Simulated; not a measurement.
**Tl2S: a trial structure relaxed**

Where does Tl2S go from the start given, random cell with space group Cmcm (No. 63)?

Program: an electronic-structure code. Level of theory: DFT PBE, scalar-relativistic, plane waves, PAW. These are calculated values, not measurements.

1 further run of the same task is left out (it didn't finish).

### 1 The system as given

The structure is orthorhombic, space group Cmcm (No. 63). The conventional cell has a = 9.148 Å, b = 5.462 Å, c = 8.825 Å, α = 90.00°, β = 90.00°, γ = 90.00°. Tl (site symmetry m) has 3 Tl at 2.71 to 3.31 Å and 3 S at 2.85 to 3.25 Å as nearest neighbours. Around S (site symmetry m2m) lie 6 Tl at 2.85 to 3.25 Å.

Structure file:

```cif
data_structure
_symmetry_space_group_name_H-M 'Cmcm'
_symmetry_Int_Tables_number 63
_cell_length_a 9.1478
_cell_length_b 5.4616
_cell_length_c 8.8254
_cell_angle_alpha 90.000
_cell_angle_beta 90.000
_cell_angle_gamma 90.000
_cell_volume 440.93
loop_
_atom_site_label
_atom_site_type_symbol
_atom_site_symmetry_multiplicity
_atom_site_Wyckoff_symbol
_atom_site_fract_x
_atom_site_fract_y
_atom_site_fract_z
_atom_site_occupancy
Tl1 Tl 8 g 0.64798 0.87500 0.25000 1
S1 S 4 c 0.50000 0.33333 0.25000 1
```

### 2 Coarse relaxation

Input file input.yaml:

```yaml
crystal:
  lattice:
    - [4.573915223, -2.7308047332, 0.0]
    - [4.573915223, 2.7308047332, 0.0]
    - [0.0, 0.0, 8.8254240808]
  atoms:
    - { symbol: Tl, position: [0.7729804503, 0.5229804503, 0.25] }
    - { symbol: Tl, position: [0.4770195497, 0.2270195497, 0.25] }
    - { symbol: Tl, position: [0.2270195497, 0.4770195497, 0.75] }
    - { symbol: Tl, position: [0.5229804503, 0.7729804503, 0.75] }
    - { symbol: S, position: [0.1666666667, 0.8333333333, 0.25] }
    - { symbol: S, position: [0.8333333333, 0.1666666667, 0.75] }
basis:
  ecutwfc: 420
kpoints:
  mp_grid: { grid: [4, 4, 2] }
hamiltonian:
  xc: pbe
scf:
  occupations: { method: gaussian, width: 0.1 }
  lower_state_search: "off"
output:
  forces: true
  stress: true
  eigenvalues: true
relax:
  adjacent_minimum: "off"
  f_tol: 0.04
  max_steps: 70
  cell: { stress_tol: 0.4 }
```

The run is started by

```console
> dft run input.yaml --threads 1 --pin off --max-ram 2560MiB --backend cpu --events-out ev --progress --plain --runs-dir out
```

The program printed:

```text
Warning: RAYON_NUM_THREADS=1 ignored (pool sized by the plan → 1); use --threads N
Engine: dft, aarch64-unknown-linux-gnu
Pseudopotentials: kind: paw
Pseudopotential: Tl, paw, valence charge 13, recommended cutoff 420 eV (normal), Tl.paw
Pseudopotential: S, paw, valence charge 6, recommended cutoff 420 eV (normal), S.paw
Functional definition: PBE
  parameter kappa = 0.804
  parameter beta = 0.06672455060314922
  exchange = pbe_x(kappa = kappa, mu = beta*pi^2/3)
  correlation = pbe_c(beta = beta)
Crystal: 6 atoms, lattice volume = 220.467 Å³
Basis set: ecut = 420 eV, 4303 PW (Γ), exchange–correlation on 72×72×120 points (8 copies of the dense FFT grid, shifted against one another)
Bands: 39, of which v1, the nominal top of the filled ones, is band 32 counted from 1 (31 counted from 0)
Symmetry: 8 space group operations
Space group: Cmcm (ITA 63), of the structure as read, at distance tolerance 6.0e-5 Å
k-points: 14 of 32
Non-local potential: Tl, projectors of the file, l = 0: 2, l = 1: 2, l = 2: 2, l = 3: 1
Non-local potential: S, projectors of the file, l = 0: 2, l = 1: 2, l = 2: 2
PAW form: soft (Blöchl's): semilocal exchange-correlation on the pseudo side does not see the compensation charge
PAW one-centre angular grid: Tl, 590 points (default); XC on 64 Gauss nodes
PAW one-centre angular grid: S, 110 points (default); XC on 64 Gauss nodes
Initial density: superposition of atomic densities (neutral atoms: chi_scale 0, normalization atom), corrected by the library's trained network
Initial wavefunctions: pseudopotential atomic-orbital guess
Functional: x = pbe(κ = 0.804, μ = 0.2195149727645171), c = pbe(β = 0.06672455060314922)
SCF iter   1: F=—  HF=-47579.634328 eV  |F-HF|=—  |Δ(HF+E_count)|=         —  Δρ=4.99e-3  dr2=6.18e-2  ethr=1.77e-3  ⟨swp⟩=6.4  Hψ=2068  notcnv=0
preconditioner: auto → LDOS  [metal: Δε(μ)=0.069 eV  Ē_g=11.295 eV  σ=0.100 eV  W_gap=0.36  n_scr=36 (ndim 8)  ℏωp=20.0 eV  f_vac=0.150  D(μ)=2.10/eV (n_scr^D=2)  β→1.0]
SCF iter   2: F=—  HF=-47579.622912 eV  |F-HF|=—  |Δ(HF+E_count)|=   1.14e-2  Δρ=2.43e-3  dr2=2.44e-2  ethr=9.65e-5  ⟨swp⟩=2.0  Hψ=1132  notcnv=0  defer=6
SCF iter   3: F=—  HF=-47579.617543 eV  |F-HF|=—  |Δ(HF+E_count)|=   5.37e-3  Δρ=8.52e-4  dr2=2.48e-3  ethr=3.81e-5  ⟨swp⟩=2.0  Hψ=969  notcnv=0  defer=6
SCF iter   4: F=—  HF=-47579.616905 eV  |F-HF|=—  |Δ(HF+E_count)|=   6.39e-4  Δρ=1.54e-4  dr2=5.24e-5  ethr=3.87e-6  ⟨swp⟩=2.0  Hψ=963  notcnv=0  defer=6
SCF iter   5: F=—  HF=-47579.617052 eV  |F-HF|=—  |Δ(HF+E_count)|=   1.48e-4  Δρ=4.69e-5  dr2=7.77e-6  ethr=8.19e-8  ⟨swp⟩=2.7  Hψ=969  notcnv=0  defer=5
SCF iter   6: F=—  HF=-47579.617053 eV  |F-HF|=—  |Δ(HF+E_count)|=   7.72e-7  Δρ=9.28e-6  dr2=2.47e-7  ethr=1.21e-8  ⟨swp⟩=2.1  Hψ=952  notcnv=0  defer=5
SCF iter   7: F=-47579.617053 eV  HF=-47579.617053 eV  |F-HF|=2.01e-9  |Δ(HF+E_count)|=   2.49e-7  Δρ=2.87e-6  dr2=2.38e-8  ethr=1.56e-10  ⟨swp⟩=9.1  Hψ=2500  notcnv=0
SCF 1 converged in 7 iterations: F = -47579.617053 eV  dr2 = 2.38e-8
relax step   1: F+E_penalty+E_count = -47579.61705349 eV  Δ(F+E_penalty+E_count) = +0.000e0 eV  max|allowed force component| = 2.134e0 eV/Å  Δτ_max = 0.0000 Å  P = +3.636 GPa  Ω = 220.467 Å³  (7 SCF iters, dr2 threshold 1.00e-7 eV, accepted)
[... from here on, the SCF cycles and remarks between the steps are left out ...]
relax step   2: F+E_penalty+E_count = -47580.51800873 eV  Δ(F+E_penalty+E_count) = -9.010e-1 eV  max|allowed force component| = 1.648e-1 eV/Å  Δτ_max = 0.1933 Å  P = +0.162 GPa  Ω = 229.625 Å³  energy of the carried Pulay correction = -1.428e-3 eV  (6 SCF iters, dr2 threshold 6.00e-7 eV, accepted)
relax step   3: F+E_penalty+E_count = -47580.65440308 eV  Δ(F+E_penalty+E_count) = -1.364e-1 eV  max|allowed force component| = 1.010e-1 eV/Å  Δτ_max = 0.2000 Å  P = +0.010 GPa  Ω = 221.803 Å³  energy of the carried Pulay correction = -2.144e-4 eV  (6 SCF iters, dr2 threshold 6.00e-7 eV, accepted)
relax step   4: F+E_penalty+E_count = -47580.77677211 eV  Δ(F+E_penalty+E_count) = -1.224e-1 eV  max|allowed force component| = 9.578e-2 eV/Å  Δτ_max = 0.1935 Å  P = -0.181 GPa  Ω = 214.627 Å³  energy of the carried Pulay correction = +9.634e-4 eV  (6 SCF iters, dr2 threshold 6.00e-7 eV, accepted)
relax step   5: F+E_penalty+E_count = -47580.91241714 eV  Δ(F+E_penalty+E_count) = -1.356e-1 eV  max|allowed force component| = 9.362e-2 eV/Å  Δτ_max = 0.0570 Å  P = -0.366 GPa  Ω = 205.041 Å³  energy of the carried Pulay correction = +2.643e-3 eV  (5 SCF iters, dr2 threshold 6.00e-7 eV, accepted)
relax step   6: F+E_penalty+E_count = -47581.05981896 eV  Δ(F+E_penalty+E_count) = -1.474e-1 eV  max|allowed force component| = 1.081e-1 eV/Å  Δτ_max = 0.0421 Å  P = -0.385 GPa  Ω = 194.805 Å³  energy of the carried Pulay correction = +4.588e-3 eV  (6 SCF iters, dr2 threshold 6.00e-7 eV, accepted)
relax step   7: F+E_penalty+E_count = -47581.20575809 eV  Δ(F+E_penalty+E_count) = -1.459e-1 eV  max|allowed force component| = 1.270e-1 eV/Å  Δτ_max = 0.0388 Å  P = -0.168 GPa  Ω = 184.355 Å³  energy of the carried Pulay correction = +6.757e-3 eV  (6 SCF iters, dr2 threshold 6.00e-7 eV, accepted)
relax step   8: F+E_penalty+E_count = -47581.38283870 eV  Δ(F+E_penalty+E_count) = -1.771e-1 eV  max|allowed force component| = 5.921e-2 eV/Å  Δτ_max = 0.0818 Å  P = -0.205 GPa  Ω = 175.931 Å³  energy of the carried Pulay correction = +8.660e-3 eV  (6 SCF iters, dr2 threshold 6.00e-7 eV, accepted)
relax step   9: F+E_penalty+E_count = -47581.55356956 eV  Δ(F+E_penalty+E_count) = -1.707e-1 eV  max|allowed force component| = 5.173e-2 eV/Å  Δτ_max = 0.0504 Å  P = +0.724 GPa  Ω = 166.614 Å³  energy of the carried Pulay correction = +1.095e-2 eV  (6 SCF iters, dr2 threshold 6.00e-7 eV, accepted)
relax step  10: F+E_penalty+E_count = -47581.76284675 eV  Δ(F+E_penalty+E_count) = -2.093e-1 eV  max|allowed force component| = 8.246e-2 eV/Å  Δτ_max = 0.0646 Å  P = +1.255 GPa  Ω = 161.606 Å³  energy of the carried Pulay correction = +1.227e-2 eV  (6 SCF iters, dr2 threshold 6.00e-7 eV, accepted)
relax step  11: F+E_penalty+E_count = -47581.85652079 eV  Δ(F+E_penalty+E_count) = -9.367e-2 eV  max|allowed force component| = 3.890e-1 eV/Å  Δτ_max = 0.0317 Å  P = +0.180 GPa  Ω = 162.513 Å³  energy of the carried Pulay correction = +1.203e-2 eV  (6 SCF iters, dr2 threshold 6.00e-7 eV, accepted)
relax step  12: F+E_penalty+E_count = -47581.92355633 eV  Δ(F+E_penalty+E_count) = -6.704e-2 eV  max|allowed force component| = 3.122e-1 eV/Å  Δτ_max = 0.1269 Å  P = +1.142 GPa  Ω = 163.892 Å³  energy of the carried Pulay correction = +1.166e-2 eV  (6 SCF iters, dr2 threshold 6.00e-7 eV, accepted)
relax step  13: F+E_penalty+E_count = -47581.84551181 eV  Δ(F+E_penalty+E_count) = +7.804e-2 eV  max|allowed force component| = 1.563e-1 eV/Å  Δτ_max = 0.0825 Å  P = -1.111 GPa  Ω = 176.623 Å³  energy of the carried Pulay correction = +8.498e-3 eV  (6 SCF iters, dr2 threshold 6.00e-7 eV, rejected (line search))
relax step  14: F+E_penalty+E_count = -47581.96152734 eV  Δ(F+E_penalty+E_count) = -3.797e-2 eV  max|allowed force component| = 7.919e-3 eV/Å  Δτ_max = 0.0387 Å  P = +0.006 GPa  Ω = 165.621 Å³  energy of the carried Pulay correction = +1.121e-2 eV  (9 SCF iters, accepted)
relax step  15: F+E_penalty+E_count = -47582.05707043 eV  Δ(F+E_penalty+E_count) = -9.554e-2 eV  max|allowed force component| = 7.934e-3 eV/Å  Δτ_max = 0.0000 Å  P = +0.867 GPa  Ω = 165.621 Å³  stress off target by 2.39e0 GPa  SCF on the basis re-selected at this cell (its energy is not comparable with the rows above)  (6 SCF iters)
relax step  16: F+E_penalty+E_count = -47582.09917667 eV  Δ(F+E_penalty+E_count) = -4.211e-2 eV  max|allowed force component| = 1.578e-2 eV/Å  Δτ_max = 0.0167 Å  P = +0.607 GPa  Ω = 168.017 Å³  energy of the carried Pulay correction = -4.703e-4 eV  (5 SCF iters, dr2 threshold 6.00e-7 eV, accepted)
relax step  17: F+E_penalty+E_count = -47582.14467237 eV  Δ(F+E_penalty+E_count) = -4.550e-2 eV  max|allowed force component| = 4.646e-3 eV/Å  Δτ_max = 0.0296 Å  P = +0.399 GPa  Ω = 171.608 Å³  energy of the carried Pulay correction = -1.154e-3 eV  (6 SCF iters, dr2 threshold 6.00e-7 eV, accepted)
relax step  18: F+E_penalty+E_count = -47582.17676437 eV  Δ(F+E_penalty+E_count) = -3.209e-2 eV  max|allowed force component| = 2.653e-2 eV/Å  Δτ_max = 0.0375 Å  P = +0.177 GPa  Ω = 176.593 Å³  energy of the carried Pulay correction = -2.064e-3 eV  (6 SCF iters, dr2 threshold 6.00e-7 eV, accepted)
relax step  19: F+E_penalty+E_count = -47582.17982988 eV  Δ(F+E_penalty+E_count) = -3.066e-3 eV  max|allowed force component| = 9.757e-2 eV/Å  Δτ_max = 0.0106 Å  P = -0.030 GPa  Ω = 178.768 Å³  energy of the carried Pulay correction = -2.439e-3 eV  (6 SCF iters, dr2 threshold 6.00e-7 eV, accepted)
relax step  20: F+E_penalty+E_count = -47582.18446072 eV  Δ(F+E_penalty+E_count) = -4.631e-3 eV  max|allowed force component| = 3.851e-3 eV/Å  Δτ_max = 0.0142 Å  P = +0.003 GPa  Ω = 180.096 Å³  energy of the carried Pulay correction = -2.675e-3 eV  (6 SCF iters, dr2 threshold 5.95e-7 eV, accepted)
relax step  21: F+E_penalty+E_count = -47582.18769419 eV  Δ(F+E_penalty+E_count) = -3.233e-3 eV  max|allowed force component| = 3.848e-3 eV/Å  Δτ_max = 0.0000 Å  P = +0.021 GPa  Ω = 180.096 Å³  stress off target by 6.34e-2 GPa  SCF on the basis re-selected at this cell (its energy is not comparable with the rows above)  (6 SCF iters)
basis re-selected at this cell: Δ(F+E_penalty+E_count) = -3.233e-3 eV, ΔP = +0.018 GPa vs the last step (what re-selecting the basis moved, of the pressure what is left beyond the Pulay correction that the steps carried, after the strain that the cell walked since its last selection, with what the two solves' SCF thresholds leave and, on support functions, any second-order correction that the steps lacked; it is no measure of the basis error at this ecutwfc). The dense FFT grid was sized anew with the basis: this SCF ran on 48×48×36 points, the steps before it on 45×45×36, so part of this shift can come from that change (see relax.cell in the input reference). This SCF's stress stands 6.34e-2 GPa from its target on what of the cell is left free (relax.cell.stress_tol is 4.00e-1 GPa) and its largest allowed force component is 3.85e-3 eV/Å (relax.f_tol is 4.00e-2 eV/Å): within both
SCF converged after 6 iterations
Free energy (F): -47582.187694 eV
Harris-Foulkes:  -47582.187694 eV  (|F-HF|=1.46e-11)
Internal energy: -47582.186858 eV  (E = F + TS)
E sigma→0 (E₀):  -47582.187276 eV
Entropy (-TS):   -0.000836 eV (-0.139 meV/atom)
Fermi energy:    7.231582 eV
--- Per-component energies (eV) ---
  E_band       = -96.043039
  E_kinetic    = 1541.082195
  E_local      = -4345.982430  (includes V_loc(G=0)·N_el)
  E_nonlocal   = 1327.535326
  E_hartree    = 1608.676870
  E_xc         = -1116.371156
  E_vxc        = -741.430479  (∫ρ·V_xc dr)
  E_paw        = -41853.273122  (= ΣΔE_a)
  E_vpaw       = -1094.601542  (= ΣTr[D̂ρ^β])
  E_aug_tail   = 0.000136  (compensation charges beyond the density's cutoff)
  E_ewald      = -4743.854678
  E_smearing   = -0.000836  (= −TS)
  E_closure    = 0.000000  (closes the sum)
  Σ components = -47582.187694   (vs F -47582.187694, Δ=0.00e0)
--- Forces (eV/Å), atoms counted from 1 ---
  atom   1  Tl    -0.00365261     0.00384849     0.00000000
  atom   2  Tl     0.00365261     0.00384849    -0.00000000
  atom   3  Tl     0.00365261    -0.00384849    -0.00000000
  atom   4  Tl    -0.00365261    -0.00384849     0.00000000
  atom   5  S      0.00000000    -0.00246017     0.00000000
  atom   6  S     -0.00000000     0.00246017    -0.00000000
  max |Σ_I F_I| component: 1.73e-18 eV/Å
--- Stress (GPa, compression-positive) ---
        0.051369       0.000000      -0.000000
        0.000000      -0.052186      -0.000000
       -0.000000      -0.000000       0.063420
  P = ⅓ Tr σ = 0.0209 GPa (0.209 kbar)
--- Band table (eV; the first three rows and the last of 14) ---
  k-point 0: bands = ["-5.2094", "-4.7600", "-4.1379", "-4.1166", "-4.1039", "-4.1014", "-4.0372", "-4.0347", "-4.0082", "-3.9298", "-3.9177", "-3.9057", "-3.8988", "-3.8357", "-3.8287", "-3.8238", "-3.8208", "-3.7885", "-3.7159", "-3.7066", "-3.6914", "-3.1269", "0.9092", "1.1663", "2.4872", "3.7316", "3.7836", "3.9109", "5.8622", "6.0613", "6.0666", "7.1116", "7.3516", "7.5436", "8.9420", "9.0838", "9.6527", "11.7759", "12.0730"]
[... 3 lines left out ...]
--- Relaxed structure (19 steps of the walk, 18 accepted, 2 SCFs on fresh bases) ---
  F+E_penalty+E_count = -47582.18769419 eV   max|allowed force component| = 3.848e-3 eV/Å   (the final SCF, on the basis selected at the relaxed cell)
  cell:  # Å, volume = 180.0955 Å³
    - [6.461183642521437, -2.6416500713243756, 0.0]
    - [6.461183642521437, 2.6416500713243756, 0.0]
    - [0.0, 0.0, 5.2757660359668765]
  atoms:
    - { symbol: Tl, position: [0.8796672307039275, 0.37869211999766045, 0.25] }
    - { symbol: Tl, position: [0.6213078800023392, 0.12033276929607206, 0.25] }
    - { symbol: Tl, position: [0.12033276929607206, 0.6213078800023392, 0.75] }
    - { symbol: Tl, position: [0.37869211999766045, 0.8796672307039275, 0.75] }
    - { symbol: S, position: [0.2500562925919425, 0.7499437074080574, 0.25] }
    - { symbol: S, position: [0.7499437074080574, 0.2500562925919425, 0.75] }
```

Wall time 2.2 min (1 thread of Arm Neoverse V1, shared host); peak memory 0.46 GiB.

Relaxation path:

```
step  energy from step 1 (eV/cell)  largest force component (eV/Å)  pressure (GPa)  volume (Å³)
   1                        0.0000                          2.1338            3.64       220.47
   2                       -0.9010                          0.1648            0.16       229.62
   3                       -1.0373                          0.1010            0.01       221.80
   4                       -1.1597                          0.0958           -0.18       214.63
   5                       -1.2954                          0.0936           -0.37       205.04
   6                       -1.4428                          0.1081           -0.39       194.81
   7                       -1.5887                          0.1270           -0.17       184.35
   8                       -1.7658                          0.0592           -0.21       175.93
   9                       -1.9365                          0.0517            0.72       166.61
  10                       -2.1458                          0.0825            1.25       161.61
  11                       -2.2395                          0.3890            0.18       162.51
  12                       -2.3065                          0.3122            1.14       163.89
  13                       -2.2285                          0.1563           -1.11       176.62
  14                       -2.3445                          0.0079            0.01       165.62
  15                       -2.4400                          0.0079            0.87       165.62
  16                       -2.4821                          0.0158            0.61       168.02
  17                       -2.5276                          0.0046            0.40       171.61
  18                       -2.5597                          0.0265            0.18       176.59
  19                       -2.5628                          0.0976           -0.03       178.77
  20                       -2.5674                          0.0039            0.00       180.10
  21                       -2.5706                          0.0038            0.02       180.10
```

Step 1 is the start. Steps 15, 21 each repeat the geometry before them on a plane-wave basis chosen anew, so the energy can jump there without any move. Step 13 was tried and not accepted.

Lengths and angles in the start's conventional setting:

|  | before | after | change |
| --- | --- | --- | --- |
| a (Å) | 9.148 | 12.922 | +41.3 % |
| b (Å) | 5.462 | 5.283 | -3.3 % |
| c (Å) | 8.825 | 5.276 | -40.2 % |
| volume (Å³/atom) | 36.74 | 30.02 | -18.3 % |
| shortest distance (Å) | 2.707 | 3.122 | +15.3 % |
| space group (0.01 Å) | Cmcm | Fmmm | changed |

Forces and stress were held to the start's 8 operations: a distortion of lower symmetry was not tested.

[end of part 1 of 3]
